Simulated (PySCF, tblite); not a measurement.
# C4H12AlB2F: geometry, infrared bands and NMR shifts

Wanted: the infrared bands and NMR shifts of C4H12AlB2F (`BB[C@@H]([AlH][F])C(C)C`), by calculation.

The runs use tblite 0.8.0 and PySCF 2.14.0, with density-fitted response routines of our own; the level of theory stands in each step. All values are computed, except where a source is named. Atoms are numbered from 0 throughout.

**1. The molecule as given**

20 atoms, charge 0, multiplicity 1; geometry from: force field or distance geometry start.

Bonds of the start (Å): B0–B1 1.66, B1–C2 1.57, C2–Al3 2.01, Al3–F4 1.81, C2–C5 1.52, C5–C6 1.51, C5–C7 1.51, B0–H8 1.18, B0–H9 1.17, B1–H10 1.19, C2–H11 1.11, Al3–H12 1.62, C5–H13 1.09, C6–H14 1.11, C6–H15 1.10, C6–H16 1.11, C7–H17 1.10, C7–H18 1.12, C7–H19 1.12.

**2. Geometry optimisation with GFN2-xTB**

The job: settings as JSON, then the geometry in Å.

```
{"job": {"kind": "relax", "xc": "GFN2-xTB", "basis": "xTB"}, "charge": 0, "multiplicity": 1}
B      2.717100    -0.436200    -0.047600
B      1.506100    -0.297400     1.077000
C      0.125700     0.397200     0.792100
Al     0.284600     1.938400    -0.493500
F      1.719600     2.128800    -1.573300
C     -0.946700    -0.597100     0.379700
C     -0.577700    -1.361800    -0.867700
C     -2.169500     0.234900     0.071900
H      3.833000    -0.322600     0.314400
H      2.512200    -0.691600    -1.170400
H      1.810100    -0.511500     2.211400
H     -0.228900     0.831400     1.755000
H     -0.434200     3.325000    -0.081700
H     -1.184100    -1.272900     1.198000
H     -1.497700    -1.909500    -1.163000
H      0.204000    -2.115600    -0.665000
H     -0.339300    -0.667700    -1.697200
H     -3.071000    -0.339600     0.333400
H     -2.086000     1.198900     0.644600
H     -2.182400     0.479400    -1.021100
```

Run with:

```console
> OMP_NUM_THREADS=1 python probes_run.py task.json out
```

One launch serves the whole session: the jobs run in the order shown.

Output:

```text
step      E/eV     max force
  0    -624.78689    2.312
  1    -625.01091    1.705
  2    -625.17135    1.612
  3    -625.22080    0.868
  4    -625.29838    0.413
  5    -625.32772    0.467
  6    -625.34650    0.322
  7    -625.36458    0.243
  8    -625.37761    0.286
  9    -625.38952    0.267
 10    -625.39958    0.229
 11    -625.41239    0.297
 12    -625.42851    0.304
 13    -625.44701    0.391
 14    -625.46667    0.458
 15    -625.48861    0.416
 16    -625.51206    0.428
 17    -625.53473    0.397
 18    -625.55424    0.316
 19    -625.57042    0.314
 20    -625.58754    0.369
 21    -625.61013    0.564
 22    -625.62683    0.571
 23    -625.64960    0.498
 24    -625.66454    0.327
 25    -625.67601    0.218
 26    -625.68233    0.289
 27    -625.69279    0.303
 28    -625.69734    0.184
 29    -625.69978    0.111
 30    -625.70143    0.106
 31    -625.70320    0.146
 32    -625.70514    0.140
 33    -625.70658    0.093
 34    -625.70796    0.092
 35    -625.70969    0.104
 36    -625.71177    0.131
 37    -625.71387    0.113
 38    -625.71578    0.100
 39    -625.71770    0.113
 40    -625.72028    0.152
 41    -625.72372    0.182
 42    -625.72751    0.141
 43    -625.73093    0.186
 44    -625.73449    0.138
 45    -625.73839    0.158
 46    -625.74369    0.159
 47    -625.74732    0.130
 48    -625.75028    0.095
 49    -625.75229    0.107
 50    -625.75436    0.137
 51    -625.75669    0.131
 52    -625.75964    0.119
 53    -625.76401    0.120
 54    -625.76716    0.158
 55    -625.77408    0.233
 56    -625.78512    0.309
 57    -625.79889    0.440
 58    -625.81538    0.560
 59    -625.83363    0.510
 60    -625.85264    0.433
 61    -625.87287    0.249
 62    -625.88736    0.396
 63    -625.90146    0.299
 64    -625.92031    0.420
 65    -625.93134    0.232
 66    -625.93797    0.202
 67    -625.95050    0.192
 68    -625.95631    0.234
 69    -625.96614    0.260
 70    -625.97485    0.241
 71    -625.98308    0.167
 72    -625.98907    0.195
 73    -625.99941    0.203
 74    -626.00667    0.186
 75    -626.01274    0.159
 76    -626.01777    0.185
 77    -626.02230    0.218
 78    -626.02757    0.209
 79    -626.03370    0.187
 80    -626.03731    0.149
 81    -626.04062    0.110
 82    -626.04336    0.117
 83    -626.04671    0.139
 84    -626.05078    0.188
 85    -626.05463    0.163
 86    -626.05751    0.098
 87    -626.05988    0.108
 88    -626.06218    0.152
 89    -626.06455    0.120
 90    -626.06709    0.083
 91    -626.06840    0.100
 92    -626.07047    0.117
 93    -626.07227    0.097
 94    -626.07359    0.071
 95    -626.07454    0.057
 96    -626.07570    0.088
 97    -626.07732    0.116
 98    -626.07901    0.113
 99    -626.08016    0.072
100    -626.08080    0.055
101    -626.08132    0.067
102    -626.08188    0.071
103    -626.08241    0.060
104    -626.08282    0.038
105    -626.08317    0.036
106    -626.08348    0.034
107    -626.08377    0.036
108    -626.08407    0.036
109    -626.08441    0.032
110    -626.08474    0.038
111    -626.08496    0.025
112    -626.08508    0.024
113    -626.08519    0.020
114    -626.08531    0.029
115    -626.08543    0.029
116    -626.08551    0.018
117    -626.08558    0.020
118    -626.08564    0.019
119    -626.08572    0.020
120    -626.08580    0.019
121    -626.08589    0.023
122    -626.08598    0.031
123    -626.08610    0.032
124    -626.08625    0.023
125    -626.08641    0.022
126    -626.08654    0.024
127    -626.08665    0.026
128    -626.08674    0.021
129    -626.08681    0.017
130    -626.08688    0.019
131    -626.08697    0.024
132    -626.08709    0.027
133    -626.08722    0.023
134    -626.08733    0.020
135    -626.08743    0.020
136    -626.08751    0.022
137    -626.08759    0.024
138    -626.08767    0.020
139    -626.08774    0.024
140    -626.08780    0.022
141    -626.08786    0.017
142    -626.08789    0.013
143    -626.08792    0.010
144    -626.08794    0.011
145    -626.08796    0.012
146    -626.08798    0.012
147    -626.08800    0.009
```

The steps of the relaxation: (not every step is listed)

```
step  energy from step 0 (eV)  largest force (eV/Å)
   0                   0.0000                2.3122
   1                  -0.2240                1.7049
   2                  -0.3845                1.6117
   3                  -0.4339                0.8681
   4                  -0.5115                0.4128
   5                  -0.5408                0.4674
   6                  -0.5596                0.3219
   7                  -0.5777                0.2430
   8                  -0.5907                0.2859
  21                  -0.8232                0.5644
  34                  -0.9211                0.0924
  47                  -0.9604                0.1297
  60                  -1.0657                0.4325
  73                  -1.2125                0.2025
  86                  -1.2706                0.0981
  99                  -1.2933                0.0717
 112                  -1.2982                0.0236
 125                  -1.2995                0.0224
 138                  -1.3008                0.0203
 142                  -1.3010                0.0129
 143                  -1.3010                0.0102
 144                  -1.3011                0.0115
 145                  -1.3011                0.0117
 146                  -1.3011                0.0116
 147                  -1.3011                0.0093
```

Distances of close pairs at the start and the end, largest changes first:

```
   bond  before (Å)  after (Å)  change (Å)
 B1–Al3       2.993      2.475      -0.518
 Al3–F4       1.806      1.652      -0.154
Al3–H12       1.615      1.531      -0.084
 C7–H18       1.124      1.088      -0.036
  B1–C2       1.571      1.540      -0.031
 C7–H19       1.120      1.096      -0.024
 C6–H14       1.111      1.089      -0.022
 C2–Al3       2.013      2.035      +0.022
```

The next job starts from the end point, and lists it.

**3. Infrared spectrum with GFN2-xTB**

The job: settings as JSON, then the geometry in Å.

```
{"job": {"kind": "ir", "xc": "GFN2-xTB", "basis": "xTB"}, "charge": 0, "multiplicity": 1}
B      2.404315    -0.971291     0.053951
B      1.586146     0.084100     1.001279
C      0.071489     0.355910     0.931937
Al     0.549058     2.031559    -0.119421
F      0.970548     2.191392    -1.709131
C     -0.933784    -0.599234     0.293546
C     -0.413704    -1.131026    -1.035823
C     -2.270798     0.105977     0.077266
H      2.824802    -0.652439    -0.998620
H      2.698520    -2.060287     0.385910
H      2.154591     0.782766     1.782002
H     -0.359612     0.814755     1.833054
H      0.443700     3.392706     0.573846
H     -1.095188    -1.445926     0.974567
H     -1.117180    -1.832296    -1.481570
H      0.541926    -1.635592    -0.893149
H     -0.260745    -0.298152    -1.725774
H     -2.999822    -0.556510    -0.385658
H     -2.681853     0.464468     1.018968
H     -2.117557     0.969799    -0.580214
```

Output:

```text
mode    cm-1     km/mol
  1      29.2      0.07
  2      61.9      1.75
  3      72.4      1.67
  4      79.4      1.15
  5     123.6      2.92
  6     163.1     15.78
  7     209.8      8.24
  8     232.8      2.65
  9     265.3      3.64
 10     281.2      1.57
 11     360.8     98.10
 12     372.3     42.31
 13     382.7      1.05
 14     445.4      9.89
 15     468.2     11.05
 16     509.8     11.45
 17     553.8     72.95
 18     627.6    113.02
 19     744.7     46.91
 20     752.2      8.02
 21     780.9    121.32
 22     792.4    138.49
 23     830.4    130.52
 24     868.8     45.31
 25     935.7      9.59
 26     944.0      2.26
 27     979.9      0.50
 28    1018.3      2.64
 29    1079.9      5.48
 30    1134.1     17.38
 31    1150.8     31.42
 32    1184.1     11.34
 33    1193.5      5.15
 34    1261.8      5.54
 35    1289.0     13.93
 36    1320.7      2.92
 37    1398.4      4.42
 38    1412.4      2.64
 39    1470.2      1.12
 40    1477.1      3.41
 41    1485.0      2.01
 42    1498.3      4.80
 43    1844.8    414.47
 44    2423.9    137.95
 45    2574.9     88.45
 46    2596.4    150.56
 47    2853.7     49.78
 48    2890.1     40.17
 49    2920.0     84.08
 50    2977.5     37.95
 51    2999.0     57.35
 52    3019.0      3.23
 53    3023.6     69.89
 54    3027.6     30.70
```

The strongest bands and the atoms that carry them (share of the mass-weighted mode):

```
cm⁻¹  km/mol                                 atoms
 361    98.1                    H12 51 %, Al3 11 %
 628   113.0            H12 52 %, C2 19 %, F4 11 %
 781   121.3  B1 14 %, F4 12 %, H10 12 %, Al3 11 %
 792   138.5                     Al3 34 %, F4 31 %
 830   130.5                     H11 31 %, C2 19 %
1845   414.5                              H12 96 %
2424   137.9                              H10 92 %
2596   150.6                               H9 87 %
```

**4. Shielding tensors: PBE0/pcSseg-1**

Settings changed since step 3:

```diff
@@ -1,2 +1,2 @@
-{"job": {"kind": "ir", "xc": "GFN2-xTB", "basis": "xTB"}, "charge": 0, "multiplicity": 1}
+{"job": {"kind": "nmr", "xc": "PBE0", "basis": "pcSseg-1"}, "charge": 0, "multiplicity": 1}
 B      2.404315    -0.971291     0.053951
```

Level: GIAO PBE0/pcSseg-1 NMR shielding, non-relativistic, gas phase.

Output:

```text
coarse grid: 16672 points
cycle   1  E = -550.9586911405  dE =  4.729e-01  |g| = 7.192e-01  |ddm| = 3.825e+00
cycle   2  E = -550.8499108055  dE =  1.088e-01  |g| = 1.121e+00  |ddm| = 1.475e+00
cycle   3  E = -551.0648291881  dE = -2.149e-01  |g| = 1.125e-01  |ddm| = 9.124e-01
cycle   4  E = -551.0673578164  dE = -2.529e-03  |g| = 3.642e-02  |ddm| = 1.279e-01
cycle   5  E = -551.0676462427  dE = -2.884e-04  |g| = 1.163e-02  |ddm| = 4.486e-02
cycle   6  E = -551.0676829820  dE = -3.674e-05  |g| = 3.516e-03  |ddm| = 1.605e-02
cycle   7  E = -551.0676861350  dE = -3.153e-06  |g| = 5.129e-04  |ddm| = 3.511e-03
final grid: 155208 points
cycle   8  E = -551.1192897531  dE = -5.831e-05  |g| = 8.810e-03  |ddm| = 3.447e-02
cycle   9  E = -551.1192783101  dE =  1.144e-05  |g| = 1.107e-02  |ddm| = 1.924e-02
cycle  10  E = -551.1193108813  dE = -3.257e-05  |g| = 1.349e-03  |ddm| = 1.134e-02
cycle  11  E = -551.1193113371  dE = -4.557e-07  |g| = 2.967e-04  |ddm| = 1.571e-03
cycle  12  E = -551.1193113568  dE = -1.970e-08  |g| = 7.214e-05  |ddm| = 2.984e-04
cycle  13  E = -551.1193113579  dE = -1.104e-09  |g| = 3.175e-05  |ddm| = 9.577e-05
cycle  14  E = -551.1193113581  dE = -2.068e-10  |g| = 5.954e-06  |ddm| = 2.991e-05
converged SCF energy = -551.1193113581

GIAO shielding tensors (ppm)
atom      isotropic    diamagn.    paramagn.     s11        s22        s33       span
  0 B        2.165     195.990    -193.826   -120.711    -10.716    137.922    258.633
  1 B       17.935     195.060    -177.125    -83.631      7.256    130.180    213.811
  2 C       74.395     258.836    -184.440     -1.592     83.790    140.987    142.579
  3 Al     353.397     794.933    -441.536    235.476    347.911    476.804    241.328
  4 F      281.827     469.281    -187.454    154.192    333.567    357.722    203.531
  5 C      151.059     245.421     -94.362    141.774    152.646    158.756     16.982
  6 C      155.115     251.962     -96.847    139.543    145.628    180.173     40.630
  7 C      154.399     249.416     -95.017    134.938    146.680    181.578     46.639
  8 H       22.135      29.609      -7.474      9.639     25.651     31.115     21.476
  9 H       21.960      29.822      -7.862     10.642     24.805     30.435     19.793
 10 H       22.681      29.597      -6.916     13.692     25.433     28.918     15.226
 11 H       26.844      33.410      -6.566     24.227     26.782     29.523      5.296
 12 H       26.878      29.003      -2.126     23.007     24.377     33.248     10.241
 13 H       29.690      32.442      -2.752     26.324     26.855     35.892      9.568
 14 H       30.171      31.145      -0.974     26.059     27.869     36.584     10.525
 15 H       32.360      33.696      -1.337     29.060     30.121     37.898      8.838
 16 H       30.735      32.905      -2.170     28.010     29.346     34.850      6.840
 17 H       30.160      29.988       0.172     25.758     27.753     36.970     11.212
 18 H       30.009      30.608      -0.599     26.352     27.700     35.976      9.625
 19 H       31.429      31.664      -0.235     28.708     30.478     35.101      6.393
```

It took 71 s on 1 thread of Arm Neoverse N1, shared host; peak memory 1 GiB.

Shifts follow as δ = σ(reference) − σ, with reference shieldings (ppm) from runs at the same level and on the same kind of geometry: ¹H TMS 31.72, ¹³C TMS 186.9, ¹⁹F CFCl3 170.9, ¹¹B BF3·OEt2 100.1, ²⁷Al AlH4- 490.0. The references are single molecules in the gas phase, so shifts against H2O, NH3, PH3, H3PO4 or CFCl3 are not on the usual liquid scales and can be off by tens of ppm. Shifts against hydride references such as AlH4− lie on their own scale. Atoms listed in one row are averaged.

| atoms | environment | σ (ppm) | δ (ppm) |
| --- | --- | --- | --- |
| C2 | sp3 CH bonded to Al and B | 74.4 | 112.5 |
| C5 | sp3 CH | 151.1 | 35.9 |
| C7 | methyl carbon | 154.4 | 32.5 |
| C6 | methyl carbon | 155.1 | 31.8 |
| H8, H9 | hydrogen on a boron bonded to B | 22.05 | 9.67 |
| H10 | hydrogen on a boron bonded to C, B | 22.68 | 9.04 |
| H11 | hydrogen on an sp3 CH bonded to Al and B | 26.84 | 4.87 |
| H12 | hydrogen on an aluminium bonded to C, F | 26.88 | 4.84 |
| H13 | hydrogen on an sp3 CH | 29.69 | 2.03 |
| H17, H18, H19 | hydrogen on a methyl carbon | 30.53 | 1.18 |
| H14, H15, H16 | hydrogen on a methyl carbon | 31.09 | 0.63 |
| B0 | boron bonded to B, 2 H | 2.2 | 97.9 |
| B1 | boron bonded to C, B, H | 17.9 | 82.1 |
| Al3 | aluminium bonded to C, F, H | 353.4 | 136.6 |
| F4 | fluorine bonded to Al | 281.8 | -110.9 |

The run also stored atomic charges by several schemes (e):

| atoms | Mulliken | IAO | Hirshfeld | ESP fit |
| --- | --- | --- | --- | --- |
| B0 | -0.14 | -0.11 | 0.07 | 0.11 |
| B1 | -0.01 | -0.14 | 0.02 | 0.20 |
| C2 | -0.64 | -0.47 | -0.18 | -0.81 |
| Al3 | 1.02 | 1.13 | 0.60 | 1.00 |
| F4 | -0.49 | -0.56 | -0.30 | -0.45 |
| C5 | -0.30 | -0.08 | -0.02 | 0.68 |
| C6 | -0.24 | -0.39 | -0.10 | -0.67 |
| C7 | -0.21 | -0.41 | -0.11 | -0.71 |

Mayer bond orders: B0–B1 1.09, B1–C2 1.07, C2–Al3 0.71, Al3–F4 0.88, C2–C5 0.98, C5–C6 1.03, C5–C7 1.03.

**5. What came out**

| quantity | value |
| --- | --- |
| strongest single infrared mode (GFN2-xTB) | 1845 cm⁻¹, 414 km/mol |
| zero-point energy (GFN2-xTB) | 93.5 kcal/mol |
| ¹³C shifts against TMS (PBE0/pcSseg-1) | 112.5, 35.9, 32.5, 31.8 ppm |
| ¹H shifts against TMS (PBE0/pcSseg-1, means over atoms taken as alike) | 9.67, 9.04, 4.87, 4.84, 2.03, 1.18, 0.63 ppm |
| ¹¹B shifts against BF3·OEt2 (PBE0/pcSseg-1) | 97.9, 82.1 ppm |
| ²⁷Al shifts against AlH4- (PBE0/pcSseg-1) | 136.6 ppm |
| ¹⁹F shifts against CFCl3 (PBE0/pcSseg-1) | -110.9 ppm |

What this shows: Relaxing lowered the energy by 1.301 eV in 147 steps; the close pair that moved most is B1–Al3, from 2.993 to 2.475 Å. No mode is imaginary among the 54: a minimum at this level. The strongest single mode, at 1845 cm⁻¹, moves mainly H12. GFN2-xTB is a fitted tight-binding method: band positions and strengths are rough. Its intensities can rank the bands wrongly. At PBE0/pcSseg-1: The largest span, 259 ppm, is at B0, where the paramagnetic term is -194 ppm.
